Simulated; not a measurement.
**ErBe3Pd: one candidate of a structure search**

Where does this trial cell of ErBe3Pd go when cell and atoms are let free?

Computed with an electronic-structure code (DFT PBE, scalar-relativistic, plane waves, PAW; 4f electrons in the core of a trivalent norm-conserving potential, unless a step's input says otherwise).

## 1. The system as given

Symmetry: Pm-3m, No. 221, cubic system. Conventional cell: a = 3.900 Å, b = 3.900 Å, c = 3.900 Å, α = 90.00°, β = 90.00°, γ = 90.00°. Er (site symmetry m-3m) is surrounded by 6 Be at 1.95 Å. Be (site symmetry 4/mmm) is surrounded by 2 Er at 1.95 Å. Around Pd (site symmetry m-3m) lie 12 Be at 2.76 Å.

As a file:

```
Er Be Pd
1.0
     3.90043    0.00000    0.00000
     0.00000    3.90043    0.00000
     0.00000    0.00000    3.90043
Er Be Pd
1 3 1
Cartesian
  1.9502 1.9502 1.9502
  1.9502 1.9502 0.0000
  0.0000 1.9502 1.9502
  1.9502 0.0000 1.9502
  0.0000 0.0000 0.0000
```

A structure generator made this guess: species swapped into a database cell of Gd3InN (Pm-3m, No. 221), with Be on the Gd sites, Pd on the In sites and Er on the N sites. Lengths come from tabulated atomic sizes and are only a guess.

## 2. The guess as it stands, on a coarse mesh

input.yaml

```yaml
crystal:
  lattice:
    - [3.90042514, 0.0, 0.0]
    - [0.0, 3.90042514, 0.0]
    - [0.0, 0.0, 3.90042514]
  atoms:
    - { symbol: Er, position: [0.5, 0.5, 0.5] }
    - { symbol: Be, position: [0.5, 0.5, 0.0] }
    - { symbol: Be, position: [0.0, 0.5, 0.5] }
    - { symbol: Be, position: [0.5, 0.0, 0.5] }
    - { symbol: Pd, position: [0.0, 0.0, 0.0] }
basis:
  ecutwfc: 770
kpoints:
  mp_grid: { grid: [4, 4, 4] }
hamiltonian:
  xc: pbe
  pseudopotentials:
    kind: paw
    paw: { Er: "pseudopotentials/pbe/nc/lanthanide_3plus/Er.nc.paw" }
scf:
  occupations: { method: gaussian, width: 0.1 }
  lower_state_search: "off"
output:
  forces: true
  stress: true
  eigenvalues: true
```

Launch:

```
> dft run input.yaml --threads 1 --pin off --max-ram 2560MiB --backend cpu --events-out ev --progress --plain --runs-dir out
```

Standard output, cut to the lines that bear on the results:

```text
Warning: RAYON_NUM_THREADS=1 ignored (pool sized by the plan → 1); use --threads N
Er: read from a norm-conserving record beside PAW files; such a site has no one-centre terms, and under a hybrid no exact exchange with its core (scaled_semilocal), whatever hamiltonian.pseudopotentials.frozen_core_exchange says
[...]
Pseudopotentials: kind: paw
Pseudopotential: Er, nc, valence charge 11, recommended cutoff 761.918815 eV (normal), <dir>
Pseudopotential: Be, paw, valence charge 2, recommended cutoff 420 eV (normal), Be.paw
Pseudopotential: Pd, paw, valence charge 18, recommended cutoff 420 eV (normal), Pd.paw
Functional definition: PBE
[...]
Crystal: 5 atoms, lattice volume = 59.338 Å³
[...]
SCF converged after 12 iterations
Free energy (F): -8465.927868 eV
[...]
E sigma→0 (E₀):  -8465.902280 eV
Entropy (-TS):   -0.051177 eV (-10.235 meV/atom)
Fermi energy:    12.745849 eV
[...]
--- Forces (eV/Å), atoms counted from 1 ---
  atom   1  Er    -0.00000000    -0.00000000     0.00000000
  atom   2  Be    -0.00000000     0.00000000     0.00000000
  atom   3  Be     0.00000000     0.00000000    -0.00000000
  atom   4  Be    -0.00000000     0.00000000     0.00000000
  atom   5  Pd     0.00000000    -0.00000000    -0.00000000
[...]
--- Stress (GPa, compression-positive) ---
       39.813573       0.000000       0.000000
        0.000000      39.813573      -0.000000
        0.000000      -0.000000      39.813573
  P = ⅓ Tr σ = 39.8136 GPa (398.136 kbar)
--- Band table (eV; the first three rows and the last of 10) ---
[... band rows left out ...]
[...]
```

It took 5.4 s on 1 thread of Intel Xeon at 2.50GHz (Skylake/Cascade Lake), shared host; peak memory 0.36 GiB.

Read-out: pressure 39.8 GPa, largest force 0.00 eV/Å, gap on this mesh none (metal). A guess like this is first relaxed loosely on the coarse mesh.

## 3. A loose first relaxation

Changes to input.yaml since step 2:

```diff
@@ -27 +27,6 @@
   eigenvalues: true
+relax:
+  adjacent_minimum: "off"
+  f_tol: 0.04
+  max_steps: 70
+  cell: { stress_tol: 0.4 }
```

Launch:

```
> dft run input.yaml --threads 1 --pin off --max-ram 2560MiB --backend cpu --events-out ev --progress --plain --runs-dir out
```

Standard output:

```text
Warning: RAYON_NUM_THREADS=1 ignored (pool sized by the plan → 1); use --threads N
Er: read from a norm-conserving record beside PAW files; such a site has no one-centre terms, and under a hybrid no exact exchange with its core (scaled_semilocal), whatever hamiltonian.pseudopotentials.frozen_core_exchange says
Engine: dft, x86_64-unknown-linux-gnu
[... 5 set-up lines as earlier in the session ...]
  parameter kappa = 0.804
  parameter beta = 0.06672455060314922
  exchange = pbe_x(kappa = kappa, mu = beta*pi^2/3)
  correlation = pbe_c(beta = beta)
Crystal: 5 atoms, lattice volume = 59.338 Å³
Basis set: ecut = 770 eV, 2897 PW (Γ), exchange–correlation on 72×72×72 points (8 copies of the dense FFT grid, shifted against one another)
Bands: 23, of which v1, the nominal top of the filled ones, is band 18 counted from 1 (17 counted from 0)
Symmetry: 48 space group operations
Space group: Pm-3m (ITA 221), of the structure as read, at distance tolerance 3.9e-5 Å
k-points: 10 of 64
Non-local potential: Er, projectors of the file, l = 0: 2, l = 1: 2, l = 2: 2, l = 3: 1
Non-local potential: Be, projectors of the file, l = 0: 2, l = 1: 2, l = 2: 1
Non-local potential: Pd, projectors of the file, l = 0: 2, l = 1: 2, l = 2: 2, l = 3: 1
PAW form: soft (Blöchl's): semilocal exchange-correlation on the pseudo side does not see the compensation charge
PAW one-centre angular grid: Be, 110 points (default); XC on 64 Gauss nodes
PAW one-centre angular grid: Pd, 590 points (default); XC on 64 Gauss nodes
Initial density: superposition of atomic densities (chi_scale 0.1, normalization cell, long waves kept (reshape's long-wave potential 0.00 eV rms))
Initial wavefunctions: pseudopotential atomic-orbital guess
Functional: x = pbe(κ = 0.804, μ = 0.2195149727645171), c = pbe(β = 0.06672455060314922)
SCF iter   1: F=—  HF=-8514.979177 eV  |F-HF|=—  |Δ(HF+E_count)|=         —  Δρ=5.69e-1  dr2=4.38e2  ethr=3.10e-3  ⟨swp⟩=5.8  Hψ=1147  notcnv=0
preconditioner: auto → Resta (q_TF=auto, 2.499 Å⁻¹)  ε∞=8.8  [insulator: Δε(μ)=0.252 eV  Ē_g=7.510 eV  σ=0.100 eV  W_gap=0.90  n_scr=18 (ndim 8)  ℏωp=21.0 eV  f_vac=0.000  D(μ)=2.08/eV (n_scr^D=18)  ε∞_Penn≈8.8]
SCF iter   2: F=—  HF=-8489.225263 eV  |F-HF|=—  |Δ(HF+E_count)|=    2.58e1  Δρ=3.50e-1  dr2=8.76e1  ethr=3.10e-3  ⟨swp⟩=4.6  Hψ=913  notcnv=0  defer=8
preconditioner: auto → Kerker (q_TF=auto, 2.499 Å⁻¹)  [metal: Δε(μ)=0.069 eV  Ē_g=13.896 eV  σ=0.100 eV  W_gap=0.37  n_scr=18 (ndim 8)  ℏωp=24.1 eV  f_vac=0.000  D(μ)=5.22/eV (n_scr^D=80)]
SCF iter   3: F=—  HF=-8469.311425 eV  |F-HF|=—  |Δ(HF+E_count)|=    1.99e1  Δρ=1.53e-1  dr2=1.91e1  ethr=3.10e-3  ⟨swp⟩=4.0  Hψ=697  notcnv=0  defer=10
SCF iter   4: F=—  HF=-8466.288759 eV  |F-HF|=—  |Δ(HF+E_count)|=    3.02e0  Δρ=6.52e-2  dr2=3.69e0  ethr=3.10e-3  ⟨swp⟩=3.8  Hψ=639  notcnv=0  defer=4
SCF iter   5: F=—  HF=-8466.058172 eV  |F-HF|=—  |Δ(HF+E_count)|=   2.31e-1  Δρ=3.66e-2  dr2=9.81e-1  ethr=3.10e-3  ⟨swp⟩=2.5  Hψ=439  notcnv=0  defer=8
SCF iter   6: F=—  HF=-8465.992139 eV  |F-HF|=—  |Δ(HF+E_count)|=   6.60e-2  Δρ=2.52e-2  dr2=5.12e-1  ethr=2.80e-3  ⟨swp⟩=1.3  Hψ=313  notcnv=0  defer=5
SCF iter   7: F=—  HF=-8465.934951 eV  |F-HF|=—  |Δ(HF+E_count)|=   5.72e-2  Δρ=8.32e-3  dr2=6.26e-2  ethr=1.46e-3  ⟨swp⟩=1.8  Hψ=244  notcnv=0  defer=5
SCF iter   8: F=—  HF=-8465.927904 eV  |F-HF|=—  |Δ(HF+E_count)|=   7.05e-3  Δρ=1.00e-3  dr2=1.21e-3  ethr=1.79e-4  ⟨swp⟩=1.1  Hψ=294  notcnv=0  defer=4
SCF iter   9: F=—  HF=-8465.927862 eV  |F-HF|=—  |Δ(HF+E_count)|=   4.24e-5  Δρ=1.90e-4  dr2=1.21e-5  ethr=3.47e-6  ⟨swp⟩=2.0  Hψ=287  notcnv=0  defer=4
SCF iter  10: F=—  HF=-8465.927869 eV  |F-HF|=—  |Δ(HF+E_count)|=   6.57e-6  Δρ=5.12e-5  dr2=1.59e-6  ethr=3.46e-8  ⟨swp⟩=2.5  Hψ=341  notcnv=0  defer=4
SCF iter  11: F=—  HF=-8465.927868 eV  |F-HF|=—  |Δ(HF+E_count)|=   1.73e-7  Δρ=1.28e-5  dr2=1.94e-7  ethr=4.53e-9  ⟨swp⟩=1.9  Hψ=274  notcnv=0  defer=4
SCF iter  12: F=-8465.927868 eV  HF=-8465.927868 eV  |F-HF|=2.40e-8  |Δ(HF+E_count)|=   2.13e-8  Δρ=4.67e-6  dr2=2.60e-8  ethr=2.86e-10  ⟨swp⟩=7.8  Hψ=975  notcnv=0
SCF 1 converged in 12 iterations: F = -8465.927868 eV  dr2 = 2.60e-8
relax step   1: F+E_penalty+E_count = -8465.92786832 eV  Δ(F+E_penalty+E_count) = +0.000e0 eV  max|allowed force component| = 2.403e-29 eV/Å  Δτ_max = 0.0000 Å  P = +39.814 GPa  Ω = 59.338 Å³  (12 SCF iters, dr2 threshold 1.00e-7 eV, accepted)
Crystal: 5 atoms, lattice volume = 68.447 Å³
Basis set: ecut = 770 eV, 3287 PW (Γ), exchange–correlation on 72×72×72 points (8 copies of the dense FFT grid, shifted against one another)
Initial density: handed on by an earlier stage of this run
Initial wavefunctions: those handed on with the density
SCF iter   1: F=—  HF=-8468.854515 eV  |F-HF|=—  |Δ(HF+E_count)|=         —  Δρ=7.13e-2  dr2=7.74e0  ethr=3.10e-3  ⟨swp⟩=6.8  Hψ=1163  notcnv=0
preconditioner: auto → Resta (q_TF=auto, 2.440 Å⁻¹)  ε∞=12.2  [insulator: Δε(μ)=0.137 eV  Ē_g=5.841 eV  σ=0.100 eV  W_gap=0.62  n_scr=18 (ndim 8)  ℏωp=19.6 eV  f_vac=0.000  D(μ)=4.19/eV (n_scr^D=32)  ε∞_Penn≈12.2]
SCF iter   2: F=—  HF=-8467.897161 eV  |F-HF|=—  |Δ(HF+E_count)|=   9.57e-1  Δρ=5.26e-2  dr2=2.00e0  ethr=3.10e-3  ⟨swp⟩=3.0  Hψ=552  notcnv=0  defer=2
preconditioner: auto → Kerker (q_TF=auto, 2.440 Å⁻¹)  [metal: Δε(μ)=0.030 eV  Ē_g=5.013 eV  σ=0.100 eV  W_gap=0.17  n_scr=18 (ndim 8)  ℏωp=19.6 eV  f_vac=0.000  D(μ)=9.62/eV (n_scr^D=146)]
SCF iter   3: F=—  HF=-8467.715863 eV  |F-HF|=—  |Δ(HF+E_count)|=   1.81e-1  Δρ=1.21e-2  dr2=2.74e-1  ethr=3.10e-3  ⟨swp⟩=2.2  Hψ=420  notcnv=0  defer=4
SCF iter   4: F=—  HF=-8467.666677 eV  |F-HF|=—  |Δ(HF+E_count)|=   4.92e-2  Δρ=1.14e-2  dr2=1.19e-1  ethr=7.83e-4  ⟨swp⟩=2.1  Hψ=365  notcnv=0  defer=5
SCF iter   5: F=—  HF=-8467.657383 eV  |F-HF|=—  |Δ(HF+E_count)|=   9.29e-3  Δρ=5.91e-3  dr2=3.39e-2  ethr=3.40e-4  ⟨swp⟩=1.0  Hψ=310  notcnv=0  defer=5
SCF iter   6: F=—  HF=-8467.653922 eV  |F-HF|=—  |Δ(HF+E_count)|=   3.46e-3  Δρ=2.03e-3  dr2=4.67e-3  ethr=9.70e-5  ⟨swp⟩=1.0  Hψ=225  notcnv=0  defer=5
SCF iter   7: F=—  HF=-8467.653399 eV  |F-HF|=—  |Δ(HF+E_count)|=   5.23e-4  Δρ=3.02e-4  dr2=1.13e-4  ethr=1.34e-5  ⟨swp⟩=1.0  Hψ=225  notcnv=0  defer=5
SCF iter   8: F=—  HF=-8467.653433 eV  |F-HF|=—  |Δ(HF+E_count)|=   3.42e-5  Δρ=2.21e-5  dr2=3.12e-7  ethr=1.43e-9  ⟨swp⟩=6.9  Hψ=1225  notcnv=0
SCF iter   9: F=-8467.653433 eV  HF=-8467.653433 eV  |F-HF|=2.55e-7  |Δ(HF+E_count)|=   1.13e-7  Δρ=1.52e-5  dr2=3.01e-7  ethr=8.91e-10  ⟨swp⟩=2.7  Hψ=766  notcnv=0
SCF 2 converged in 9 iterations: F = -8467.653433 eV  dr2 = 3.01e-7
relax step   2: F+E_penalty+E_count = -8467.65343314 eV  Δ(F+E_penalty+E_count) = -1.726e0 eV  max|allowed force component| = 4.181e-30 eV/Å  Δτ_max = 0.0000 Å  P = +22.661 GPa  Ω = 68.447 Å³  energy of the carried Pulay correction = -3.619e-4 eV  (9 SCF iters, dr2 threshold 5.00e-7 eV, accepted)
Crystal: 5 atoms, lattice volume = 78.442 Å³
Basis set: ecut = 770 eV, 3791 PW (Γ), exchange–correlation on 72×72×72 points (8 copies of the dense FFT grid, shifted against one another)
SCF iter   1: F=—  HF=-8469.662556 eV  |F-HF|=—  |Δ(HF+E_count)|=         —  Δρ=5.75e-2  dr2=6.04e0  ethr=3.10e-3  ⟨swp⟩=6.6  Hψ=1148  notcnv=0
preconditioner: auto → Kerker (q_TF=auto, 2.385 Å⁻¹)  [metal: Δε(μ)=0.054 eV  Ē_g=5.161 eV  σ=0.100 eV  W_gap=0.29  n_scr=18 (ndim 8)  ℏωp=18.3 eV  f_vac=0.000  D(μ)=4.21/eV (n_scr^D=32)]
SCF iter   2: F=—  HF=-8468.840610 eV  |F-HF|=—  |Δ(HF+E_count)|=   8.22e-1  Δρ=3.21e-2  dr2=6.51e-1  ethr=3.10e-3  ⟨swp⟩=2.9  Hψ=540  notcnv=0  defer=2
SCF iter   3: F=—  HF=-8468.739086 eV  |F-HF|=—  |Δ(HF+E_count)|=   1.02e-1  Δρ=9.63e-3  dr2=1.77e-1  ethr=1.86e-3  ⟨swp⟩=2.1  Hψ=409  notcnv=0  defer=3
SCF iter   4: F=—  HF=-8468.697504 eV  |F-HF|=—  |Δ(HF+E_count)|=   4.16e-2  Δρ=5.24e-3  dr2=2.24e-2  ethr=5.07e-4  ⟨swp⟩=2.0  Hψ=348  notcnv=0  defer=4
SCF iter   5: F=—  HF=-8468.694295 eV  |F-HF|=—  |Δ(HF+E_count)|=   3.21e-3  Δρ=8.21e-4  dr2=7.57e-4  ethr=6.40e-5  ⟨swp⟩=2.0  Hψ=339  notcnv=0  defer=4
SCF iter   6: F=—  HF=-8468.694164 eV  |F-HF|=—  |Δ(HF+E_count)|=   1.31e-4  Δρ=3.26e-4  dr2=1.82e-4  ethr=2.16e-6  ⟨swp⟩=2.5  Hψ=373  notcnv=0  defer=4
SCF iter   7: F=—  HF=-8468.694236 eV  |F-HF|=—  |Δ(HF+E_count)|=   7.22e-5  Δρ=9.03e-5  dr2=1.49e-5  ethr=5.21e-7  ⟨swp⟩=1.0  Hψ=227  notcnv=0  defer=4
SCF iter   8: F=-8468.694235 eV  HF=-8468.694235 eV  |F-HF|=1.89e-8  |Δ(HF+E_count)|=   1.59e-6  Δρ=8.25e-6  dr2=5.36e-8  ethr=1.43e-9  ⟨swp⟩=5.9  Hψ=1025  notcnv=0
SCF 3 converged in 8 iterations: F = -8468.694235 eV  dr2 = 5.36e-8
relax step   3: F+E_penalty+E_count = -8468.69423477 eV  Δ(F+E_penalty+E_count) = -1.041e0 eV  max|allowed force component| = 4.980e-29 eV/Å  Δτ_max = 0.0000 Å  P = +11.716 GPa  Ω = 78.442 Å³  energy of the carried Pulay correction = -7.045e-4 eV  (8 SCF iters, dr2 threshold 5.00e-7 eV, accepted)
[... 14 lines left out ...]
relax step   4: F+E_penalty+E_count = -8469.25355853 eV  Δ(F+E_penalty+E_count) = -5.593e-1 eV  max|allowed force component| = 4.635e-30 eV/Å  Δτ_max = 0.0000 Å  P = +5.157 GPa  Ω = 89.366 Å³  energy of the carried Pulay correction = -1.027e-3 eV  (9 SCF iters, dr2 threshold 5.00e-7 eV, accepted)
[... 14 lines left out ...]
relax step   5: F+E_penalty+E_count = -8469.45461974 eV  Δ(F+E_penalty+E_count) = -2.011e-1 eV  max|allowed force component| = 4.069e-30 eV/Å  Δτ_max = 0.0000 Å  P = +0.532 GPa  Ω = 101.578 Å³  energy of the carried Pulay correction = -1.338e-3 eV  (10 SCF iters, dr2 threshold 5.00e-7 eV, accepted)
[... 10 lines left out ...]
relax step   6: F+E_penalty+E_count = -8469.45769312 eV  Δ(F+E_penalty+E_count) = -3.073e-3 eV  max|allowed force component| = 4.543e-30 eV/Å  Δτ_max = 0.0000 Å  P = +0.021 GPa  Ω = 103.402 Å³  energy of the carried Pulay correction = -1.381e-3 eV  (6 SCF iters, dr2 threshold 5.00e-7 eV, accepted)
[... 12 lines left out ...]
relax step   7: F+E_penalty+E_count = -8469.54983093 eV  Δ(F+E_penalty+E_count) = -9.214e-2 eV  max|allowed force component| = 7.872e-30 eV/Å  Δτ_max = 0.0000 Å  P = +0.995 GPa  Ω = 103.402 Å³  stress off target by 9.95e-1 GPa  SCF on the basis re-selected at this cell (its energy is not comparable with the rows above)  (6 SCF iters)
[... 12 lines left out ...]
relax step   8: F+E_penalty+E_count = -8469.56346950 eV  Δ(F+E_penalty+E_count) = -1.364e-2 eV  max|allowed force component| = 8.168e-30 eV/Å  Δτ_max = 0.0000 Å  P = +0.195 GPa  Ω = 107.174 Å³  energy of the carried Pulay correction = -9.850e-5 eV  (6 SCF iters, dr2 threshold 5.00e-7 eV, accepted)
iter 1 solved again at ethr=1.90e-6 eV; its pass at ethr=3.10e-3 eV (dr2=6.64e-4 eV) is discarded
SCF iter   1: F=—  HF=-8469.563639 eV  |F-HF|=—  |Δ(HF+E_count)|=         —  Δρ=2.24e-5  dr2=2.99e-7  ethr=1.90e-6  ⟨swp⟩=2.7  Hψ=1588  notcnv=0
eigensolver tolerance schedule: the retry pair's looser diagonalisation over-reported the residual by 2217.33 of it (diagonalisation noise at an unbounded share of the residual, at the tolerance the schedule requests for it); recorded, not acted on — ethr = c·dr2/N_el stays at c = 1.0e-1
preconditioner: auto → Resta (q_TF=auto, 2.264 Å⁻¹)  ε∞=22.2  [insulator: Δε(μ)=0.102 eV  Ē_g=3.399 eV  σ=0.100 eV  W_gap=0.52  n_scr=18 (ndim 8)  ℏωp=15.6 eV  f_vac=0.000  D(μ)=3.75/eV (n_scr^D=26)  ε∞_Penn≈22.2]
SCF iter   2: F=—  HF=-8469.563573 eV  |F-HF|=—  |Δ(HF+E_count)|=   6.55e-5  Δρ=1.11e-5  dr2=4.95e-8  ethr=8.56e-10  ⟨swp⟩=2.9  Hψ=482  notcnv=0
SCF iter   3: F=—  HF=-8469.563574 eV  |F-HF|=—  |Δ(HF+E_count)|=   8.59e-8  Δρ=4.03e-6  dr2=1.37e-8  ethr=1.41e-10  ⟨swp⟩=2.0  Hψ=337  notcnv=0
iter 4 did not close the SCF: its close was put off for the readings that it lacked (scf_convergence_deferred on its scf_iter line)
SCF iter   4: F=-8469.563574 eV  HF=-8469.563574 eV  |F-HF|=3.15e-10  |Δ(HF+E_count)|=   1.24e-8  Δρ=8.23e-7  dr2=3.36e-10  ethr=3.93e-11  ⟨swp⟩=2.0  Hψ=316  notcnv=0
iter 5 did not close the SCF: its close was put off for the readings that it lacked (scf_convergence_deferred on its scf_iter line)
SCF iter   5: F=-8469.563574 eV  HF=-8469.563574 eV  |F-HF|=1.82e-12  |Δ(HF+E_count)|=  4.26e-10  Δρ=1.53e-7  dr2=2.42e-11  ethr=1.00e-12  ⟨swp⟩=2.1  Hψ=344  notcnv=0
SCF iter   6: F=-8469.563574 eV  HF=-8469.563574 eV  |F-HF|=1.82e-12  |Δ(HF+E_count)|=  7.28e-12  Δρ=3.71e-8  dr2=1.83e-12  ethr=1.00e-12  ⟨swp⟩=2.4  Hψ=664  notcnv=0
SCF 9 converged in 6 iterations: F = -8469.563574 eV  dr2 = 1.83e-12
relax step   9: F+E_penalty+E_count = -8469.56357354 eV  Δ(F+E_penalty+E_count) = -1.040e-4 eV  max|allowed force component| = 4.214e-30 eV/Å  Δτ_max = 0.0000 Å  P = +0.195 GPa  Ω = 107.174 Å³  stress off target by 1.95e-1 GPa  SCF on the basis re-selected at this cell (its energy is not comparable with the rows above)  (6 SCF iters)
basis re-selected at this cell: Δ(F+E_penalty+E_count) = -1.040e-4 eV, ΔP = -0.000 GPa vs the last step (what re-selecting the basis moved, of the pressure what is left beyond the Pulay correction that the steps carried, after the strain that the cell walked since its last selection, with what the two solves' SCF thresholds leave and, on support functions, any second-order correction that the steps lacked; it is no measure of the basis error at this ecutwfc). This SCF's stress stands 1.95e-1 GPa from its target on what of the cell is left free (relax.cell.stress_tol is 4.00e-1 GPa) and its largest allowed force component is 4.21e-30 eV/Å (relax.f_tol is 4.00e-2 eV/Å): within both
SCF converged after 6 iterations
Free energy (F): -8469.563574 eV
Harris-Foulkes:  -8469.563574 eV  (|F-HF|=1.82e-12)
Internal energy: -8469.544826 eV  (E = F + TS)
E sigma→0 (E₀):  -8469.554200 eV
Entropy (-TS):   -0.018747 eV (-3.749 meV/atom)
Fermi energy:    5.544842 eV
--- Per-component energies (eV) ---
  E_band       = -537.905903
  E_kinetic    = 867.160622
  E_local      = -4025.058242  (includes V_loc(G=0)·N_el)
  E_nonlocal   = 232.306772
  E_hartree    = 1595.989946
  E_xc         = -531.540124
  E_vxc        = -468.361796  (∫ρ·V_xc dr)
  E_paw        = -3930.575838  (= ΣΔE_a)
  E_vpaw       = -335.933179  (= ΣTr[D̂ρ^β])
  E_aug_tail   = 0.000013  (compensation charges beyond the density's cutoff)
  E_ewald      = -2677.827976
  E_smearing   = -0.018747  (= −TS)
  E_closure    = 0.000000  (closes the sum)
  Σ components = -8469.563574   (vs F -8469.563574, Δ=0.00e0)
--- Forces (eV/Å), atoms counted from 1 ---
  atom   1  Er    -0.00000000    -0.00000000    -0.00000000
  atom   2  Be     0.00000000     0.00000000    -0.00000000
  atom   3  Be    -0.00000000    -0.00000000    -0.00000000
  atom   4  Be     0.00000000    -0.00000000    -0.00000000
  atom   5  Pd    -0.00000000     0.00000000     0.00000000
  max |Σ_I F_I| component: 5.23e-30 eV/Å
--- Stress (GPa, compression-positive) ---
        0.194826       0.000000       0.000000
        0.000000       0.194826       0.000000
        0.000000       0.000000       0.194826
  P = ⅓ Tr σ = 0.1948 GPa (1.948 kbar)
--- Band table (eV; the first three rows and the last of 10) ---
  k-point 0: bands = ["-77.6122", "-44.0275", "-43.3553", "-43.3553", "-43.3553", "-18.1513", "-18.1513", "-18.1513", "0.0459", "3.3445", "3.3445", "4.2666", "4.2666", "4.2666", "4.9531", "4.9531", "6.2032", "6.2032", "6.2032", "8.4984", "8.4984", "8.4984", "8.6364"]
  k-point 1: bands = ["-77.6122", "-44.0277", "-43.3553", "-43.3553", "-43.3553", "-18.1504", "-18.1504", "-18.1487", "0.4602", "3.1508", "3.5535", "4.1491", "4.1491", "4.2868", "4.6703", "4.6982", "5.5102", "6.1269", "6.1269", "7.9621", "7.9621", "8.4803", "9.2568"]
  k-point 2: bands = ["-77.6122", "-44.0279", "-43.3554", "-43.3553", "-43.3553", "-18.1495", "-18.1495", "-18.1460", "1.2526", "2.2817", "4.0425", "4.0474", "4.0474", "4.1587", "4.3074", "4.5092", "5.4392", "5.9552", "5.9552", "7.9438", "7.9438", "8.4617", "8.6945"]
  k-point 9: bands = ["-77.6122", "-44.0285", "-43.3554", "-43.3554", "-43.3554", "-18.1418", "-18.1418", "-18.1418", "3.4886", "3.4886", "3.4886", "3.9787", "3.9952", "3.9952", "3.9952", "4.4743", "4.4743", "5.7274", "5.7274", "5.9647", "5.9647", "5.9647", "6.7065"]
--- Relaxed structure (7 steps of the walk, 7 accepted, 2 SCFs on fresh bases) ---
  F+E_penalty+E_count = -8469.56357354 eV   max|allowed force component| = 4.214e-30 eV/Å   (the final SCF, on the basis selected at the relaxed cell)
  cell:  # Å, volume = 107.1744 Å³
    - [4.7500368528490595, -3.8117363482664053e-34, -2.246918268451775e-33]
    - [-8.94754953329903e-34, 4.7500368528490595, 2.5679065925163143e-34]
    - [-3.2740809054582996e-33, 2.5679065925163143e-34, 4.7500368528490595]
  atoms:
    - { symbol: Er, position: [0.5, 0.5, 0.5] }
    - { symbol: Be, position: [0.5, 0.5, 2.8289156292843096e-37] }
    - { symbol: Be, position: [5.863570577328091e-36, 0.5, 0.5] }
    - { symbol: Be, position: [0.5, -1.2601533258240902e-36, 0.5] }
    - { symbol: Pd, position: [-1.1367097347365227e-35, 3.240394266480281e-36, -7.45805029555294e-37] }
```

Run time: 53 s. Hardware: 1 thread of Intel Xeon at 2.50GHz (Skylake/Cascade Lake), shared host; peak memory 0.46 GiB.

The steps of the relaxation:

```
step  energy from step 1 (eV/cell)  largest force component (eV/Å)  pressure (GPa)  volume (Å³)
   1                        0.0000                          0.0000           39.81        59.34
   2                       -1.7256                          0.0000           22.66        68.45
   3                       -2.7664                          0.0000           11.72        78.44
   4                       -3.3257                          0.0000            5.16        89.37
   5                       -3.5268                          0.0000            0.53       101.58
   6                       -3.5298                          0.0000            0.02       103.40
   7                       -3.6220                          0.0000            0.99       103.40
   8                       -3.6356                          0.0000            0.19       107.17
   9                       -3.6357                          0.0000            0.19       107.17
```

Step 1 is the start. Steps 7, 9 each repeat the geometry before them on a plane-wave basis chosen anew, so the energy can jump there without any move.

|  | before | after | change |
| --- | --- | --- | --- |
| a (Å) | 3.900 | 4.750 | +21.8 % |
| b (Å) | 3.900 | 4.750 | +21.8 % |
| c (Å) | 3.900 | 4.750 | +21.8 % |
| volume (Å³/atom) | 11.87 | 21.43 | +80.6 % |
| shortest distance (Å) | 1.950 | 2.375 | +21.8 % |
| space group (0.01 Å) | Pm-3m | Pm-3m | same |

Forces and stress were held to the start's 48 operations: a distortion of lower symmetry was not tested.

(Continued in part 2 of 2.)
